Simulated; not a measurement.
# TaAgS2 (NaFeO2 type): one cell, many starting occupations (series 2), part 2 of 2

Task: map the metastable states of TaAgS2 (NaFeO2 type) by varying the start. Cell and atoms stay fixed. The start comes from a prototype table, not from a measured structure.

DFT LDA+U (U_eff = 4 eV on Ta d, around-mean-field double counting), plane waves, PAW, no spin–orbit coupling unless a run says so.

## 4. Random orbitals: single harmonics, first filling

File input.yaml:

```yaml
crystal:
  lattice:
    - [1.89823089, 1.09594412, 6.8913025]
    - [-1.89823089, 1.09594412, 6.8913025]
    - [0.0, -2.19188823, 6.8913025]
  atoms:
    - { symbol: Ag, position: [0.5, 0.5, 0.5] }
    - { symbol: Ta, position: [0.0, 0.0, 0.0], spin: 2.0 }
    - { symbol: S, position: [0.2667, 0.2667, 0.2667] }
    - { symbol: S, position: [0.7333, 0.7333, 0.7333] }
basis:
  ecutwfc: 420
  ecutrho_ratio: 4
kpoints:
  mp_grid: { grid: [6, 6, 6] }
hamiltonian:
  xc: lda
  hubbard:
    sites:
      - { site: 1, l: d, u_eff: 4.0, starting_ns: [{ spin: up, occupation_matrix: s1up }, { spin: down, occupation_matrix: s1down }] }
    double_counting: amf
    occupation_matrices:
      s1up:
        matrix:
          - [0.02, 0.0, 0.0, 0.0, 0.0]
          - [0.0, 0.02, 0.0, 0.0, 0.0]
          - [0.0, 0.0, 0.97, 0.0, 0.0]
          - [0.0, 0.0, 0.0, 0.97, 0.0]
          - [0.0, 0.0, 0.0, 0.0, 0.02]
      s1down:
        matrix:
          - [0.02, 0.0, 0.0, 0.0, 0.0]
          - [0.0, 0.02, 0.0, 0.0, 0.0]
          - [0.0, 0.0, 0.02, 0.0, 0.0]
          - [0.0, 0.0, 0.0, 0.02, 0.0]
          - [0.0, 0.0, 0.0, 0.0, 0.02]
    ns_hold: { iters: 12 }
scf:
  occupations: { method: gaussian, width: 0.05 }
  lower_state_search: "off"
  max_iter: 150
output:
  forces: true
  stress: true
  eigenvalues: true
  populations: true
  hubbard: { sites: [{ site: 1, l: d }] }
magnetization:
  spin_polarized: true
```

The typed matrices put 0.97 on the chosen orbitals and 0.02 on the others, and are held for 12 cycles.

Launch:

```console
> dft run input.yaml --threads 2 --pin off --max-ram 3072MiB --backend cpu --events-out ev --progress --plain --runs-dir out
```

What it wrote, shortened:

```text
Warning: crystal.symmetry: narrowed to the stabiliser of the occupation matrices — unitary ops 12 → 4; lowered by the specified shell (site 1, l: d); largest admitted image defect 8.9e-16, smallest excluded 7.1e-1 — at a splitting's scale: the group the occupation matrices' own texture admits
Warning: RAYON_NUM_THREADS=2 ignored (pool sized by the plan → 2); use --threads N
[...]
Ag: projections on atomic orbitals take those of the free atom [Ar 3d10] 4s2 4p6 4d10 5s1, of charge +0.00 (hamiltonian.pseudopotentials.projection_atoms); the dataset's partial waves leave at most 1.2e-5 of an orbital's norm unspanned inside its sphere
Ta: projections on atomic orbitals take those of the free atom [Kr 4d10 4f14] 5s2 5p6 5d3 6s2, of charge +0.00 (hamiltonian.pseudopotentials.projection_atoms); the dataset's partial waves leave at most 6.0e-5 of an orbital's norm unspanned inside its sphere
S: projections on atomic orbitals take those of the free atom [Ne] 3s2 3p4, of charge +0.00 (hamiltonian.pseudopotentials.projection_atoms); the dataset's partial waves leave at most 1.6e-7 of an orbital's norm unspanned inside its sphere
[...]
Pseudopotentials: kind: paw
[...]
WARN: hamiltonian.hubbard: on 2 of 2 specified blocks the occupation matrix of this SCF's result fails the test of the specified filling. At site 1 ↑ (sites count from 0 in the list of atoms of the cell that this SCF solves) the least filled combination of the orbitals specified full has [...]
  P = ⅓ Tr σ = -10.7971 GPa (-107.971 kbar)
--- Band table (eV; the first three rows and the last of 136) ---
[... band rows left out ...]
[...]
Occupation matrices written to <dir>
--- Löwdin populations: 4 sites ---
  site symbol       q [e]    m [muB]
     0     Ag     18.5014    -0.0033
     1     Ta     12.3406    -0.0177
     2      S      6.4760     0.0104
     3      S      6.4760     0.0104
  spilling = 0.004683 (of n_electrons = 44.000000)
--- Occupation matrices: 1 shell (run DFT+U table (all-electron-ortho-atomic); ε = 5.67e-3) ---
  Ta1 d_5D: site group D3d (-3m)
  Ta1 d_5D up     Tr n = 1.8515  λ = 0.111 0.134 0.336 0.348 0.922  [z2 0.98 (T2g 1.00) A1g(0.98) | xy 0.65 (T2g 1.00) Eg(1.00) | xz 0.65 (Eg 1.00) Eg(1.00) | yz 0.68 (Eg 1.00) Eg(1.00) | x2-y2 0.67 (T2g 1.00) Eg(0.98)]
  Ta1 d_5D dn     Tr n = 1.8730  λ = 0.126 0.158 0.334 0.342 0.913  [x2-y2 0.63 (T2g 1.00) Eg(0.99) | xy 0.67 (T2g 1.00) Eg(1.00) | xz 0.67 (Eg 1.00) Eg(1.00) | yz 0.64 (Eg 1.00) Eg(1.00) | z2 0.99 (T2g 1.00) A1g(0.99)]
  specified occupation → Ta1 d_5D up: matrix, ‖Δ‖_F = 0.7388, Tr Δ = +0.1485, displaced = 0.6765, d_λ = 0.7144; orbital distance = 0.2148
  specified occupation → Ta1 d_5D dn: matrix, ‖Δ‖_F = 1.0149, Tr Δ = -1.7730, displaced = 0.8865, d_λ = 1.0149; orbital distance = 0.0000
  Tr n, λ and their labels are of the run-group-symmetrised matrices; stabiliser: 4 of 24 elements of G0×{1,Θ} (closed), max defect 1.6e-15 at τ = 1.2e-3
```

Wall time 34 s (2 threads of Arm Neoverse V2, shared host); peak memory 0.64 GiB.

End state: a gap on the mesh of 0.25 eV, pressure -10.8 GPa, no moment over 0.05 μB in any sphere, largest force component 0.40 eV/Å, 4 symmetry operations imposed. The program reports that the typed filling wasn't kept.

How the shells are filled (orbitals counted by the eigenvalues of the occupation matrices):

| shell | channel | electrons | over 0.8 | 0.2 to 0.8 | under 0.2 |
| --- | --- | --- | --- | --- | --- |
| Ta 5d (atom 2) | up | 1.85 | 1 | 2 | 2 |
| Ta 5d (atom 2) | down | 1.87 | 1 | 2 | 2 |

## 5. Random orbitals: fully mixed, one electron fewer

Edit input.yaml of step 4 so:

```diff
@@ -7,3 +7,3 @@
     - { symbol: Ag, position: [0.5, 0.5, 0.5] }
-    - { symbol: Ta, position: [0.0, 0.0, 0.0], spin: 2.0 }
+    - { symbol: Ta, position: [0.0, 0.0, 0.0], spin: 1.0 }
     - { symbol: S, position: [0.2667, 0.2667, 0.2667] }
@@ -24,7 +24,7 @@
         matrix:
-          - [0.02, 0.0, 0.0, 0.0, 0.0]
-          - [0.0, 0.02, 0.0, 0.0, 0.0]
-          - [0.0, 0.0, 0.97, 0.0, 0.0]
-          - [0.0, 0.0, 0.0, 0.97, 0.0]
-          - [0.0, 0.0, 0.0, 0.0, 0.02]
+          - [0.02769, 0.03162, 0.04529, -0.06409, -0.0094]
+          - [0.03162, 0.14999, 0.1862, -0.26349, -0.03865]
+          - [0.04529, 0.1862, 0.28672, -0.37744, -0.05536]
+          - [-0.06409, -0.26349, -0.37744, 0.55411, 0.07834]
+          - [-0.0094, -0.03865, -0.05536, 0.07834, 0.03149]
       s1down:
@@ -36,3 +36,3 @@
           - [0.0, 0.0, 0.0, 0.0, 0.02]
-    ns_hold: { iters: 12 }
+    ns_hold: { iters: 5 }
 scf:
```

The typed matrices are held for 5 cycles.

Launch:

```console
> dft run input.yaml --threads 2 --pin off --max-ram 3072MiB --backend cpu --events-out ev --progress --plain --runs-dir out
```

What it wrote, shortened:

```text
Warning: crystal.symmetry: narrowed to the stabiliser of the occupation matrices — unitary ops 12 → 2; lowered by the specified shell (site 1, l: d); largest admitted image defect 2.2e-16, smallest excluded 3.2e-1 — at a splitting's scale: the group the occupation matrices' own texture admits
Warning: RAYON_NUM_THREADS=2 ignored (pool sized by the plan → 2); use --threads N
[...]
Ag: projections on atomic orbitals take those of the free atom [Ar 3d10] 4s2 4p6 4d10 5s1, of charge +0.00 (hamiltonian.pseudopotentials.projection_atoms); the dataset's partial waves leave at most 1.2e-5 of an orbital's norm unspanned inside its sphere
Ta: projections on atomic orbitals take those of the free atom [Kr 4d10 4f14] 5s2 5p6 5d3 6s2, of charge +0.00 (hamiltonian.pseudopotentials.projection_atoms); the dataset's partial waves leave at most 6.0e-5 of an orbital's norm unspanned inside its sphere
S: projections on atomic orbitals take those of the free atom [Ne] 3s2 3p4, of charge +0.00 (hamiltonian.pseudopotentials.projection_atoms); the dataset's partial waves leave at most 1.6e-7 of an orbital's norm unspanned inside its sphere
[...]
[... 1 set-up line as earlier in the session ...]
[...]
WARN: hamiltonian.hubbard: on 2 of 2 specified blocks the occupation matrix of this SCF's result fails the test of the specified filling. At site 1 ↑ (sites count from 0 in the list of atoms of the cell that this SCF solves) the least filled combination of the orbitals specified full has [...]
  P = ⅓ Tr σ = -10.7970 GPa (-107.970 kbar)
--- Band table (eV; the first three rows and the last of 224) ---
[... band rows left out ...]
[...]
Occupation matrices written to <dir>
--- Löwdin populations: 4 sites ---
  site symbol       q [e]    m [muB]
     0     Ag     18.5014    -0.0033
     1     Ta     12.3406    -0.0177
     2      S      6.4760     0.0104
     3      S      6.4760     0.0104
  spilling = 0.004683 (of n_electrons = 44.000000)
--- Occupation matrices: 1 shell (run DFT+U table (all-electron-ortho-atomic); ε = 6.41e-3) ---
  Ta1 d_5D: site group D3d (-3m)
  Ta1 d_5D up     Tr n = 1.8515  λ = 0.111 0.134 0.336 0.348 0.922  [z2 0.98 (T2g 1.00) A1g(0.98) | x2-y2 0.49 (T2g 1.00) Eg(1.00) | yz 0.49 (Eg 1.00) Eg(1.00) | xz 0.51 (Eg 1.00) Eg(1.00) | xy 0.50 (T2g 1.00) Eg(0.98)]
  Ta1 d_5D dn     Tr n = 1.8730  λ = 0.126 0.158 0.334 0.342 0.913  [xy 0.47 (T2g 1.00) Eg(0.99) | x2-y2 0.50 (T2g 1.00) Eg(1.00) | yz 0.50 (Eg 1.00) Eg(1.00) | xz 0.48 (Eg 1.00) Eg(1.00) | z2 0.99 (T2g 1.00) A1g(0.99)]
  specified occupation → Ta1 d_5D up: matrix, ‖Δ‖_F = 1.1291, Tr Δ = -0.8015, displaced = 1.0169, d_λ = 0.4809; orbital distance = 1.3605
  specified occupation → Ta1 d_5D dn: matrix, ‖Δ‖_F = 1.0149, Tr Δ = -1.7730, displaced = 0.8865, d_λ = 1.0149; orbital distance = 0.0000
  Tr n, λ and their labels are of the run-group-symmetrised matrices; stabiliser: 4 of 24 elements of G0×{1,Θ} (closed), max defect 2.3e-4 at τ = 1.4e-3
```

Run time: 53 s. Hardware: 2 threads of Arm Neoverse V2, shared host; peak memory 0.79 GiB.

It ends with a gap on the mesh of 0.25 eV, pressure -10.8 GPa, no moment over 0.05 μB in any sphere, largest force component 0.40 eV/Å, 2 symmetry operations imposed. The program reports that the typed filling wasn't kept.

The shells' filling, with natural orbitals sorted by occupation:

```csv
shell,channel,electrons,over 0.8,0.2 to 0.8,under 0.2
Ta 5d (atom 2),up,1.85,1,2,2
Ta 5d (atom 2),down,1.87,1,2,2
```

## 6. Random orbitals: drawn by pairs, first filling

Edit input.yaml of step 5 so:

```diff
@@ -7,3 +7,3 @@
     - { symbol: Ag, position: [0.5, 0.5, 0.5] }
-    - { symbol: Ta, position: [0.0, 0.0, 0.0], spin: 1.0 }
+    - { symbol: Ta, position: [0.0, 0.0, 0.0], spin: 2.0 }
     - { symbol: S, position: [0.2667, 0.2667, 0.2667] }
@@ -24,7 +24,7 @@
         matrix:
-          - [0.02769, 0.03162, 0.04529, -0.06409, -0.0094]
-          - [0.03162, 0.14999, 0.1862, -0.26349, -0.03865]
-          - [0.04529, 0.1862, 0.28672, -0.37744, -0.05536]
-          - [-0.06409, -0.26349, -0.37744, 0.55411, 0.07834]
-          - [-0.0094, -0.03865, -0.05536, 0.07834, 0.03149]
+          - [0.02, 0.0, 0.0, 0.0, 0.0]
+          - [0.0, 0.02, 0.0, 0.0, 0.0]
+          - [0.0, 0.0, 0.25587, 0.0, -0.41042]
+          - [0.0, 0.0, 0.0, 0.97, 0.0]
+          - [0.0, 0.0, -0.41042, 0.0, 0.73413]
       s1down:
@@ -36,3 +36,3 @@
           - [0.0, 0.0, 0.0, 0.0, 0.02]
-    ns_hold: { iters: 5 }
+    ns_hold: { iters: 12 }
 scf:
```

The typed matrices put 0.97 on the chosen orbitals and 0.02 on the others, and are held for 12 cycles.

Launch:

```console
> dft run input.yaml --threads 2 --pin off --max-ram 3072MiB --backend cpu --events-out ev --progress --plain --runs-dir out
```

What it wrote, shortened:

```text
Warning: crystal.symmetry: narrowed to the stabiliser of the occupation matrices — unitary ops 12 → 2; lowered by the specified shell (site 1, l: d); largest admitted image defect 4.4e-16, smallest excluded 3.1e-1 — at a splitting's scale: the group the occupation matrices' own texture admits
Warning: RAYON_NUM_THREADS=2 ignored (pool sized by the plan → 2); use --threads N
[...]
Ag: projections on atomic orbitals take those of the free atom [Ar 3d10] 4s2 4p6 4d10 5s1, of charge +0.00 (hamiltonian.pseudopotentials.projection_atoms); the dataset's partial waves leave at most 1.2e-5 of an orbital's norm unspanned inside its sphere
Ta: projections on atomic orbitals take those of the free atom [Kr 4d10 4f14] 5s2 5p6 5d3 6s2, of charge +0.00 (hamiltonian.pseudopotentials.projection_atoms); the dataset's partial waves leave at most 6.0e-5 of an orbital's norm unspanned inside its sphere
S: projections on atomic orbitals take those of the free atom [Ne] 3s2 3p4, of charge +0.00 (hamiltonian.pseudopotentials.projection_atoms); the dataset's partial waves leave at most 1.6e-7 of an orbital's norm unspanned inside its sphere
[...]
[... 1 set-up line as earlier in the session ...]
[...]
WARN: hamiltonian.hubbard: on 2 of 2 specified blocks the occupation matrix of this SCF's result fails the test of the specified filling. At site 1 ↑ (sites count from 0 in the list of atoms of the cell that this SCF solves) the least filled combination of the orbitals specified full has [...]
  P = ⅓ Tr σ = -10.9232 GPa (-109.232 kbar)
--- Band table (eV; the first three rows and the last of 224) ---
[... band rows left out ...]
[...]
Occupation matrices written to <dir>
--- Löwdin populations: 4 sites ---
  site symbol       q [e]    m [muB]
     0     Ag     18.5063    -0.0000
     1     Ta     12.3314     0.0000
     2      S      6.4782    -0.0000
     3      S      6.4782    -0.0000
  spilling = 0.004681 (of n_electrons = 44.000000)
--- Occupation matrices: 1 shell (run DFT+U table (all-electron-ortho-atomic); ε = 3.23e-3) ---
  Ta1 d_5D: site group D3d (-3m)
  Ta1 d_5D up     Tr n = 1.8556  λ = 0.118 0.142 0.336 0.347 0.913  [xy 0.58 (T2g 1.00) Eg(0.91) | z2 0.77 (T2g 1.00) A1g(0.77) | yz 0.44 (Eg 1.00) Eg(1.00) | xz 0.48 (Eg 1.00) Eg(1.00) | x2-y2 0.51 (T2g 0.99) Eg(0.87)]
  Ta1 d_5D dn     Tr n = 1.8556  λ = 0.118 0.142 0.336 0.347 0.913  [x2-y2 0.57 (T2g 1.00) Eg(0.91) | z2 0.77 (T2g 1.00) A1g(0.77) | yz 0.51 (Eg 1.00) Eg(1.00) | xz 0.49 (Eg 1.00) Eg(1.00) | xy 0.44 (T2g 0.99) Eg(0.87)]
  specified occupation → Ta1 d_5D up: matrix, ‖Δ‖_F = 1.0680, Tr Δ = +0.1444, displaced = 1.0700, d_λ = 0.7178; orbital distance = 1.5375
  specified occupation → Ta1 d_5D dn: matrix, ‖Δ‖_F = 1.0143, Tr Δ = -1.7556, displaced = 0.8778, d_λ = 1.0143; orbital distance = 0.0000
  Tr n, λ and their labels are of the run-group-symmetrised matrices; stabiliser: 4 of 24 elements of G0×{1,Θ} (closed), max defect 1.7e-5 at τ = 6.8e-4
```

Wall time 3.6 min (2 threads of Arm Neoverse V2, shared host); peak memory 1.4 GiB.

End state: a gap on the mesh of 0.31 eV, pressure -10.9 GPa, no moment over 0.05 μB in any sphere, largest force component 0.40 eV/Å, 2 symmetry operations imposed. The program reports that the typed filling wasn't kept.

How the shells are filled (orbitals counted by the eigenvalues of the occupation matrices):

| shell | channel | electrons | over 0.8 | 0.2 to 0.8 | under 0.2 |
| --- | --- | --- | --- | --- | --- |
| Ta 5d (atom 2) | up | 1.86 | 1 | 2 | 2 |
| Ta 5d (atom 2) | down | 1.86 | 1 | 2 | 2 |

## 7. All runs side by side

What follows sums up all 2 parts.

Energies count from the lowest free state and have the smearing extrapolated to zero.

| start | energy (meV/atom) | gap (eV) | pressure (GPa) | largest moment (μB) | SCF cycles | time |
| --- | --- | --- | --- | --- | --- | --- |
| random orbitals: fully mixed, first filling (earlier series) | 0.0 | 0.31 | -10.9 | 0.00 | 45 | 3.8 min |
| random orbitals: drawn by pairs, first filling | 0.0 | 0.31 | -10.9 | 0.00 | 60 | 3.6 min |
| random orbitals: fully mixed, first filling | 0.0 | 0.31 | -10.9 | 0.00 | 36 | 63 s |
| random orbitals: single harmonics, first filling | 4.4 | 0.25 | -10.8 | 0.01 | 33 | 34 s |
| random orbitals: fully mixed, one electron fewer | 4.4 | 0.25 | -10.8 | 0.01 | 35 | 53 s |
| random orbitals: single harmonics, second filling | 5.8 | 0.10 | -10.6 | 0.02 | 33 | 39 s |

The 6 free runs end at 3 energies more than 1 meV/atom apart (states closer than that can still differ), spread over 6 meV/atom; the lowest came from «random orbitals: fully mixed, first filling (earlier series)» and 2 more starts. Their gaps on the mesh range from 0.10 to 0.31 eV, so the gap depends on the state reached. Around-mean-field double counting penalises high spin, so low-spin or metallic winners can come from that choice. The lowest state found need not be the ground state, and the geometry wasn't relaxed for any of them. Spin–orbit coupling is left out.
